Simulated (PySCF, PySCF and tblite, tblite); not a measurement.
# C₄H₃N₃S: telling isomers apart by computed NMR, part 2 of 3

PySCF and tblite. Atoms count from 0. The steps go on from the part before.

### Step 10. Averages, isomer C: properties at PBE0/pcSseg-1 in benzene

The job: settings as JSON, then the geometry in Å.

```
{"job": {"study": "conf", "smiles": "CC#Cc1nnsn1", "search": {"seed": 9093, "n_embed": 90, "ff_keep": 18, "window": 2.5, "nmax": 4, "temps": [250, 298.15, 350], "t_ref": 298.15, "order": 0.002}, "level": {"nmr": {"xc": "PBE0", "basis": "pcSseg-1", "solvent": "benzene"}}, "kind": "conf"}, "charge": 0, "multiplicity": 1}
C     -2.461731    -0.862162     0.319553
C     -1.106404    -0.406850     0.154482
C      0.024371    -0.018752     0.014584
C      1.343709     0.431852    -0.146593
N      1.654157     1.745982    -0.245815
N      2.890410     1.935416    -0.384140
S      3.711522     0.497250    -0.396979
N      2.383655    -0.389592    -0.213679
H     -2.485105    -1.949310     0.386496
H     -3.063405    -0.543145    -0.531136
H     -2.885754    -0.438019     1.229423
```

Output:

```text
conformer  sym    E(xTB)   E(DFT)   G(298.15 K)  weight  dipole/D
    1     Cs      0.000    0.000    0.000   1.0000    2.685

mean shielding (ppm) by class
class atoms           250 K   298.15 K      350 K
  0 C  0            181.664    181.664    181.664
  1 C  1             82.045     82.045     82.045
  2 C  2             110.46     110.46     110.46
  3 C  3             26.115     26.115     26.115
  4 N  4           -181.163   -181.163   -181.163
  5 N  5           -243.599   -243.599   -243.599
  6 S  6            -175.41    -175.41    -175.41
  7 N  7            -91.179    -91.179    -91.179
  8 H  8,9,10        29.108     29.108     29.108
```

The search (ETKDG and KDG, MMFF94s, GFN2-xTB) embedded 90 structures, kept 1 distinct ones after the force field and 1 after xTB; 1 was carried on (window 2.5 kcal/mol at the search's own energies). Energies: PBE0/pcSseg-1 in benzene with D3(BJ).

Conformer by conformer (298 K):

```
no.  group  mirror pair  ΔE xTB  ΔE DFT    ΔG  weight (%)  μ (D)     A, B, C (GHz)
  1     Cs           no    0.00    0.00  0.00       100.0   2.69  7.80, 0.85, 0.77
```

Energies in kcal/mol. ΔG holds xTB vibrations and rotation, symmetry numbers and mirror pairs.

Shifts against references run at the same level (13C TMS 187.3, 1H TMS 31.70, 15N NH3 269.1 ppm of shielding), by class of atoms, at 298 K:

```
      atoms                                          environment   average
         C3  substituted aromatic carbon next to a ring nitrogen     161.2
         C1                                        alkyne carbon     105.3
         C2                                        alkyne carbon      76.9
         C0                            propargylic methyl carbon       5.7
H8, H9, H10              hydrogen on a propargylic methyl carbon      2.60
         N5                   pyridine-type nitrogen of an azole     512.7
         N4                   pyridine-type nitrogen of an azole     450.3
         N7                   pyridine-type nitrogen of an azole     360.3
         S6                                 aromatic ring sulfur  -175 (σ)
```

### Step 11. GFN2-xTB relaxation, isomer D, conformer 1

The job: settings as JSON, then the geometry in Å.

```
{"job": {"xc": "GFN2-xTB", "basis": "xTB", "kind": "relax"}, "charge": 0, "multiplicity": 1}
N      1.595400    -0.226200     2.282500
C      1.179400     0.139100     1.244900
C      0.680500     0.580400    -0.042600
C      1.273700    -0.144500    -1.173000
N      1.747000    -0.738200    -2.041600
C     -0.850200     0.424300    -0.086200
N     -1.398400    -0.816700     0.039500
S     -1.862600     1.741000    -0.272800
H      0.933800     1.641600    -0.160800
H     -2.415400    -0.914500     0.021000
H     -0.877800    -1.683600     0.163200
```

Output:

```text
step      E/eV     max force
  0    -598.59204    4.088
  1    -598.14898   14.757
  2    -598.72482    1.283
  3    -598.73512    1.557
  4    -598.75667    0.913
  5    -598.76425    0.403
  6    -598.77026    0.240
  7    -598.77200    0.229
  8    -598.77603    0.181
  9    -598.77789    0.167
 10    -598.77970    0.134
 11    -598.78141    0.132
 12    -598.78312    0.110
 13    -598.78455    0.106
 14    -598.78592    0.140
 15    -598.78743    0.156
 16    -598.78890    0.126
 17    -598.78994    0.103
 18    -598.79061    0.072
 19    -598.79131    0.079
 20    -598.79216    0.086
 21    -598.79288    0.070
 22    -598.79327    0.039
 23    -598.79327    0.039
 24    -598.79338    0.050
 25    -598.79348    0.164
 26    -598.79366    0.039
 27    -598.79372    0.035
 28    -598.79375    0.093
 29    -598.79381    0.031
 30    -598.79385    0.023
 31    -598.79391    0.012
 32    -598.79393    0.014
 33    -598.79395    0.014
 34    -598.79398    0.012
 35    -598.79401    0.013
 36    -598.79402    0.012
 37    -598.79403    0.010
 38    -598.79404    0.012
 39    -598.79406    0.014
 40    -598.79408    0.014
 41    -598.79409    0.014
 42    -598.79410    0.011
 43    -598.79411    0.012
 44    -598.79412    0.010
 45    -598.79413    0.006
 46    -598.79413    0.005
 47    -598.79414    0.003
```

Gain 0.202 eV; displacement 0.09 Å root mean square.

### Step 12. Shieldings, isomer D, conformer 1: PBE0/pcSseg-1 in benzene

The job: settings as JSON, then the geometry in Å.

```
{"job": {"xc": "PBE0", "basis": "pcSseg-1", "solvent": "benzene", "kind": "nmr", "pop": false}, "charge": 0, "multiplicity": 1}
N      1.513484    -0.303868     2.213635
C      1.150403     0.113507     1.215360
C      0.643870     0.606258    -0.050561
C      1.235129    -0.163564    -1.127427
N      1.664789    -0.798964    -1.972549
C     -0.879867     0.457695    -0.087966
N     -1.335789    -0.794216     0.042291
S     -1.841326     1.758362    -0.274814
H      0.908856     1.663990    -0.165884
H     -2.330715    -0.949994     0.024983
H     -0.723409    -1.586535     0.156969
```

Output:

```text
coarse grid: 11016 points
cycle   1  E = -715.8943998110  dE =  1.431e+00  |g| = 7.169e-01  |ddm| = 3.397e+00
cycle   2  E = -715.2738826244  dE =  6.205e-01  |g| = 1.807e+00  |ddm| = 2.350e+00
cycle   3  E = -716.0266705966  dE = -7.528e-01  |g| = 9.488e-02  |ddm| = 1.616e+00
cycle   4  E = -716.0278757224  dE = -1.205e-03  |g| = 6.271e-02  |ddm| = 1.183e-01
cycle   5  E = -716.0286011866  dE = -7.255e-04  |g| = 1.600e-02  |ddm| = 4.581e-02
cycle   6  E = -716.0286626643  dE = -6.148e-05  |g| = 2.679e-03  |ddm| = 1.686e-02
cycle   7  E = -716.0286639947  dE = -1.330e-06  |g| = 8.817e-04  |ddm| = 3.157e-03
final grid: 105672 points
cycle   8  E = -716.0732794335  dE = -2.218e-05  |g| = 7.956e-03  |ddm| = 2.662e-02
cycle   9  E = -716.0732416069  dE =  3.783e-05  |g| = 1.439e-02  |ddm| = 2.274e-02
cycle  10  E = -716.0732946204  dE = -5.301e-05  |g| = 1.788e-03  |ddm| = 1.608e-02
cycle  11  E = -716.0732952033  dE = -5.830e-07  |g| = 7.245e-04  |ddm| = 1.671e-03
cycle  12  E = -716.0732953168  dE = -1.135e-07  |g| = 1.321e-04  |ddm| = 5.465e-04
cycle  13  E = -716.0732953205  dE = -3.726e-09  |g| = 4.325e-05  |ddm| = 1.259e-04
cycle  14  E = -716.0732953209  dE = -4.136e-10  |g| = 1.481e-05  |ddm| = 4.610e-05
converged SCF energy = -716.0732953209

GIAO shielding tensors (ppm)
atom      isotropic    diamagn.    paramagn.     s11        s22        s33       span
  0 N      -38.695     338.741    -377.435   -203.413   -195.036    282.364    485.777
  1 C       69.435     260.752    -191.317    -44.053    -39.610    291.968    336.021
  2 C      152.205     246.470     -94.265    128.933    155.233    172.449     43.516
  3 C       69.434     260.753    -191.319    -44.058    -39.608    291.969    336.028
  4 N      -38.711     338.736    -377.447   -203.437   -195.029    282.335    485.772
  5 C       -9.337     252.401    -261.738   -163.059     17.814    117.236    280.295
  6 N      107.946     321.365    -213.419    -25.665    159.648    189.855    215.520
  7 S       97.313    1055.807    -958.494   -334.693    108.120    518.511    853.204
  8 H       26.960      26.557       0.403     23.753     26.376     30.750      6.997
  9 H       24.350      30.287      -5.937     20.828     21.779     30.445      9.617
 10 H       24.711      32.337      -7.626     20.260     23.285     30.589     10.329
```

Run time: 14 s. Hardware: 1 thread of AMD EPYC 7B13, shared host.

Key values: HOMO -7.11 eV, LUMO -1.97 eV; dipole 2.16 D.

### Step 13. Boltzmann average, isomer D: properties at PBE0/pcSseg-1 in benzene

The job: settings as JSON, then the geometry in Å.

```
{"job": {"study": "conf", "smiles": "N#CC(C#N)C(N)=S", "search": {"seed": 9093, "n_embed": 90, "ff_keep": 18, "window": 2.5, "nmax": 4, "temps": [250, 298.15, 350], "t_ref": 298.15, "order": 0.002}, "level": {"nmr": {"xc": "PBE0", "basis": "pcSseg-1", "solvent": "benzene"}}, "kind": "conf"}, "charge": 0, "multiplicity": 1}
N      1.513484    -0.303868     2.213635
C      1.150403     0.113507     1.215360
C      0.643870     0.606258    -0.050561
C      1.235129    -0.163564    -1.127427
N      1.664789    -0.798964    -1.972549
C     -0.879867     0.457695    -0.087966
N     -1.335789    -0.794216     0.042291
S     -1.841326     1.758362    -0.274814
H      0.908856     1.663990    -0.165884
H     -2.330715    -0.949994     0.024983
H     -0.723409    -1.586535     0.156969
```

Output:

```text
conformer  sym    E(xTB)   E(DFT)   G(298.15 K)  weight  dipole/D
    1     Cs      0.000    0.000    0.000   1.0000    2.160

mean shielding (ppm) by class
class atoms           250 K   298.15 K      350 K
  0 N  0,4          -38.703    -38.703    -38.703
  1 C  1,3           69.435     69.435     69.435
  2 C  2            152.205    152.205    152.205
  3 C  5             -9.336     -9.336     -9.336
  4 N  6            107.946    107.946    107.946
  5 S  7             97.313     97.313     97.313
  6 H  8              26.96      26.96      26.96
  7 H  9,10          24.531     24.531     24.531
```

The search (ETKDG and KDG, MMFF94s, GFN2-xTB) embedded 90 structures, kept 2 distinct ones after the force field and 2 after xTB; 1 was carried on (window 2.5 kcal/mol at the search's own energies). Energies: PBE0/pcSseg-1 in benzene with D3(BJ).

Conformer by conformer (298 K):

```
no.  group  mirror pair  ΔE xTB  ΔE DFT    ΔG  weight (%)  μ (D)  C1–C2–C5–S7 (°)  S7–C5–N6–H9 (°)     A, B, C (GHz)
  1     Cs           no    0.00    0.00  0.00       100.0   2.16              120                0  2.32, 1.34, 1.06
```

Energies in kcal/mol. ΔG holds xTB vibrations and rotation, symmetry numbers and mirror pairs.

Shifts against references run at the same level (13C TMS 187.3, 1H TMS 31.70, 15N NH3 269.1 ppm of shielding), by class of atoms, at 298 K:

```
  atoms                            environment  average
     C5                    thiocarbonyl carbon    196.7
 C1, C3                         nitrile carbon    117.9
     C2                  sp3 CH α to a nitrile     35.1
H9, H10  hydrogen on a thioamide-type nitrogen     7.17
     H8   hydrogen on an sp3 CH α to a nitrile     4.74
 N0, N4                       nitrile nitrogen    307.8
     N6                thioamide-type nitrogen    161.2
     S7                          thione sulfur   97 (σ)
```

Effective distances for nuclear Overhauser effects, ⟨r⁻⁶⟩^(−1/6) over all pairs of two classes (Å): H8···H9 3.85.

### Step 14. GFN2-xTB relaxation, isomer E, conformer 1

The job: settings as JSON, then the geometry in Å.

```
{"job": {"xc": "GFN2-xTB", "basis": "xTB", "kind": "relax"}, "charge": 0, "multiplicity": 1}
C     -1.522200     0.110600     0.030500
C     -0.163900    -0.469500    -0.105400
N      0.023500    -1.762300    -0.400500
N      1.222500    -2.129700    -0.496400
S      2.319000    -0.928800    -0.235100
C      1.048400     0.205400     0.035300
C      1.254600     1.549200     0.340400
N      1.409700     2.657700     0.593500
H     -1.579300     0.749200     0.943900
H     -2.257600    -0.718900     0.088500
H     -1.749800     0.748300    -0.858800
```

Output:

```text
step      E/eV     max force
  0    -599.65595    0.856
  1    -599.68020    0.433
  2    -599.68900    0.256
  3    -599.69010    0.155
  4    -599.69066    0.033
  5    -599.69070    0.021
  6    -599.69073    0.071
  7    -599.69076    0.044
  8    -599.69078    0.015
  9    -599.69079    0.006
 10    -599.69079    0.008
 11    -599.69079    0.006
 12    -599.69079    0.005
 13    -599.69080    0.002
```

The energy fell by 0.035 eV, and the atoms moved 0.01 Å (root mean square).

### Step 15. Shieldings, isomer E, conformer 1: PBE0/pcSseg-1 in benzene

The job: settings as JSON, then the geometry in Å.

```
{"job": {"xc": "PBE0", "basis": "pcSseg-1", "solvent": "benzene", "kind": "nmr", "pop": false}, "charge": 0, "multiplicity": 1}
C     -1.521804     0.111379     0.030240
C     -0.163698    -0.468896    -0.105562
N      0.023460    -1.761916    -0.400635
N      1.222256    -2.129525    -0.496355
S      2.319203    -0.928767    -0.235197
C      1.048589     0.205675     0.035150
C      1.254903     1.549371     0.340594
N      1.409677     2.657732     0.594022
H     -1.585830     0.735522     0.919573
H     -2.249468    -0.692890     0.088658
H     -1.752240     0.733522    -0.834592
```

Output:

```text
coarse grid: 11016 points
cycle   1  E = -715.9577295757  dE =  1.621e+00  |g| = 4.906e-01  |ddm| = 3.787e+00
cycle   2  E = -715.8122852752  dE =  1.454e-01  |g| = 9.346e-01  |ddm| = 1.567e+00
cycle   3  E = -716.0108895684  dE = -1.986e-01  |g| = 1.424e-01  |ddm| = 1.048e+00
cycle   4  E = -716.0147111639  dE = -3.822e-03  |g| = 5.070e-02  |ddm| = 1.383e-01
cycle   5  E = -716.0152071962  dE = -4.960e-04  |g| = 2.533e-02  |ddm| = 7.965e-02
cycle   6  E = -716.0153488965  dE = -1.417e-04  |g| = 4.821e-03  |ddm| = 2.927e-02
cycle   7  E = -716.0153535292  dE = -4.633e-06  |g| = 1.177e-03  |ddm| = 5.528e-03
final grid: 105672 points
cycle   8  E = -716.0613789191  dE = -1.295e-05  |g| = 1.010e-02  |ddm| = 3.366e-02
cycle   9  E = -716.0613281404  dE =  5.078e-05  |g| = 1.701e-02  |ddm| = 2.866e-02
cycle  10  E = -716.0614038805  dE = -7.574e-05  |g| = 2.411e-03  |ddm| = 2.010e-02
cycle  11  E = -716.0614053300  dE = -1.450e-06  |g| = 3.420e-04  |ddm| = 2.717e-03
cycle  12  E = -716.0614053526  dE = -2.258e-08  |g| = 1.774e-04  |ddm| = 5.103e-04
cycle  13  E = -716.0614053584  dE = -5.755e-09  |g| = 8.461e-05  |ddm| = 2.430e-04
cycle  14  E = -716.0614053599  dE = -1.491e-09  |g| = 2.097e-05  |ddm| = 8.520e-05
cycle  15  E = -716.0614053599  dE = -8.686e-11  |g| = 7.540e-06  |ddm| = 2.162e-05
converged SCF energy = -716.0614053599

GIAO shielding tensors (ppm)
atom      isotropic    diamagn.    paramagn.     s11        s22        s33       span
  0 C      171.285     247.063     -75.778    155.722    169.725    188.409     32.687
  1 C       18.718     251.744    -233.026    -57.024     18.763     94.415    151.439
  2 N     -202.352     326.584    -528.936   -569.227   -183.281    145.452    714.679
  3 N     -202.962     320.663    -523.625   -554.688   -189.196    134.997    689.686
  4 S      -97.148    1054.810   -1151.958   -534.639    104.883    138.312    672.952
  5 C       55.900     264.550    -208.650    -35.922     66.457    137.165    173.087
  6 C       69.386     258.315    -188.929    -45.952    -41.247    295.358    341.310
  7 N      -75.792     341.773    -417.566   -229.423   -177.344    179.391    408.814
  8 H       28.580      29.310      -0.730     23.583     28.327     33.831     10.248
  9 H       28.008      27.890       0.118     23.057     26.251     34.715     11.658
 10 H       28.668      28.479       0.188     24.336     26.883     34.784     10.449
```

Run time: 14 s. Hardware: 1 thread of AMD EPYC 7B13, shared host.

Key values: HOMO -8.12 eV, LUMO -2.72 eV; dipole 0.92 D.

### Step 16. The ensemble, isomer E: properties at PBE0/pcSseg-1 in benzene

The job: settings as JSON, then the geometry in Å.

```
{"job": {"study": "conf", "smiles": "Cc1nnsc1C#N", "search": {"seed": 9093, "n_embed": 90, "ff_keep": 18, "window": 2.5, "nmax": 4, "temps": [250, 298.15, 350], "t_ref": 298.15, "order": 0.002}, "level": {"nmr": {"xc": "PBE0", "basis": "pcSseg-1", "solvent": "benzene"}}, "kind": "conf"}, "charge": 0, "multiplicity": 1}
C     -1.521804     0.111379     0.030240
C     -0.163698    -0.468896    -0.105562
N      0.023460    -1.761916    -0.400635
N      1.222256    -2.129525    -0.496355
S      2.319203    -0.928767    -0.235197
C      1.048589     0.205675     0.035150
C      1.254903     1.549371     0.340594
N      1.409677     2.657732     0.594022
H     -1.585830     0.735522     0.919573
H     -2.249468    -0.692890     0.088658
H     -1.752240     0.733522    -0.834592
```

Output:

```text
conformer  sym    E(xTB)   E(DFT)   G(298.15 K)  weight  dipole/D
    1     C1      0.000    0.000    0.000   1.0000    0.920

mean shielding (ppm) by class
class atoms           250 K   298.15 K      350 K
  0 C  0            171.285    171.285    171.285
  1 C  1             18.718     18.718     18.718
  2 N  2           -202.352   -202.352   -202.352
  3 N  3           -202.963   -202.963   -202.963
  4 S  4            -97.148    -97.148    -97.148
  5 C  5               55.9       55.9       55.9
  6 C  6             69.386     69.386     69.386
  7 N  7            -75.792    -75.792    -75.792
  8 H  8,9,10        28.418     28.418     28.418
```

The search (ETKDG and KDG, MMFF94s, GFN2-xTB) embedded 90 structures, kept 1 distinct ones after the force field and 1 after xTB; 1 was carried on (window 2.5 kcal/mol at the search's own energies). Energies: PBE0/pcSseg-1 in benzene with D3(BJ).

Conformer by conformer (298 K):

```
no.  group  mirror pair  ΔE xTB  ΔE DFT    ΔG  weight (%)  μ (D)     A, B, C (GHz)
  1     C1           no    0.00    0.00  0.00       100.0   0.92  2.65, 1.84, 1.09
```

Energies in kcal/mol. ΔG holds xTB vibrations and rotation, symmetry numbers and mirror pairs.

Shifts against references run at the same level (13C TMS 187.3, 1H TMS 31.70, 15N NH3 269.1 ppm of shielding), by class of atoms, at 298 K:

```
      atoms                                          environment  average
         C1  substituted aromatic carbon next to a ring nitrogen    168.6
         C5  substituted aromatic carbon next to the ring sulfur    131.4
         C6                                       nitrile carbon    118.0
         C0                    methyl carbon on an aromatic ring     16.1
H8, H9, H10      hydrogen on a methyl carbon on an aromatic ring     3.29
         N3                   pyridine-type nitrogen of an azole    472.1
         N2                   pyridine-type nitrogen of an azole    471.5
         N7                                     nitrile nitrogen    344.9
         S4                                 aromatic ring sulfur  -97 (σ)
```

### Step 17. Shieldings, isomer D, conformer 1: KT2/pcSseg-1 in water

The job: settings as JSON, then the geometry in Å.

```
{"job": {"xc": "KT2", "basis": "pcSseg-1", "solvent": "water", "kind": "nmr", "pop": false}, "charge": 0, "multiplicity": 1}
N      1.495534    -0.302182     2.244586
C      1.144774     0.105912     1.232048
C      0.645002     0.597688    -0.049458
C      1.230566    -0.174807    -1.142250
N      1.649011    -0.804608    -2.004276
C     -0.885925     0.477102    -0.090391
N     -1.324357    -0.791842     0.042872
S     -1.851411     1.768408    -0.276516
H      0.910356     1.654361    -0.164773
H     -2.313443    -0.961932     0.026765
H     -0.694682    -1.565429     0.155428
```

Output:

```text
coarse grid: 11016 points
cycle   1  E = -725.0340382443  dE =  1.221e+00  |g| = 7.066e-01  |ddm| = 3.431e+00
cycle   2  E = -724.1715016632  dE =  8.625e-01  |g| = 2.001e+00  |ddm| = 2.702e+00
cycle   3  E = -725.1376122739  dE = -9.661e-01  |g| = 2.566e-01  |ddm| = 2.081e+00
cycle   4  E = -725.1516658374  dE = -1.405e-02  |g| = 9.007e-02  |ddm| = 2.672e-01
cycle   5  E = -725.1530267380  dE = -1.361e-03  |g| = 4.476e-02  |ddm| = 1.072e-01
cycle   6  E = -725.1535159194  dE = -4.892e-04  |g| = 1.188e-02  |ddm| = 5.373e-02
cycle   7  E = -725.1535543174  dE = -3.840e-05  |g| = 3.299e-03  |ddm| = 1.672e-02
cycle   8  E = -725.1535569956  dE = -2.678e-06  |g| = 5.973e-04  |ddm| = 3.404e-03
final grid: 105672 points
cycle   9  E = -725.1520560504  dE = -2.603e-04  |g| = 2.134e-02  |ddm| = 6.279e-02
cycle  10  E = -725.1515804333  dE =  4.756e-04  |g| = 4.481e-02  |ddm| = 7.547e-02
cycle  11  E = -725.1521441771  dE = -5.637e-04  |g| = 8.915e-03  |ddm| = 6.141e-02
cycle  12  E = -725.1521625616  dE = -1.838e-05  |g| = 3.478e-03  |ddm| = 9.819e-03
cycle  13  E = -725.1521650882  dE = -2.527e-06  |g| = 1.098e-03  |ddm| = 2.799e-03
cycle  14  E = -725.1521653639  dE = -2.757e-07  |g| = 3.476e-04  |ddm| = 1.108e-03
cycle  15  E = -725.1521653894  dE = -2.552e-08  |g| = 5.566e-05  |ddm| = 2.723e-04
cycle  16  E = -725.1521653902  dE = -7.935e-10  |g| = 2.207e-05  |ddm| = 9.323e-05
converged SCF energy = -725.1521653902

GIAO shielding tensors (ppm)
atom      isotropic    diamagn.    paramagn.     s11        s22        s33       span
  0 N      -11.632     340.766    -352.398   -162.887   -151.689    279.680    442.567
  1 C       77.030     260.390    -183.360    -30.833    -24.518    286.441    317.274
  2 C      148.008     249.547    -101.539    126.970    151.084    165.970     39.000
  3 C       77.026     260.390    -183.364    -30.838    -24.521    286.439    317.278
  4 N      -11.649     340.761    -352.411   -162.898   -151.706    279.656    442.554
  5 C        7.574     254.105    -246.531   -122.281     35.466    109.537    231.819
  6 N       97.412     320.976    -223.563    -38.798    154.202    176.832    215.629
  7 S      190.408    1058.643    -868.235   -165.004    213.891    522.337    687.341
  8 H       26.633      26.522       0.111     23.744     26.166     29.990      6.247
  9 H       24.049      30.057      -6.008     21.057     21.256     29.833      8.776
 10 H       24.076      32.308      -8.232     19.949     22.430     29.848      9.899
```

It took 12 s on 1 thread of AMD EPYC 7B13, shared host.

This run: HOMO -5.93 eV, LUMO -2.72 eV; dipole 2.44 D.

(Continued in part 3 of 3.)
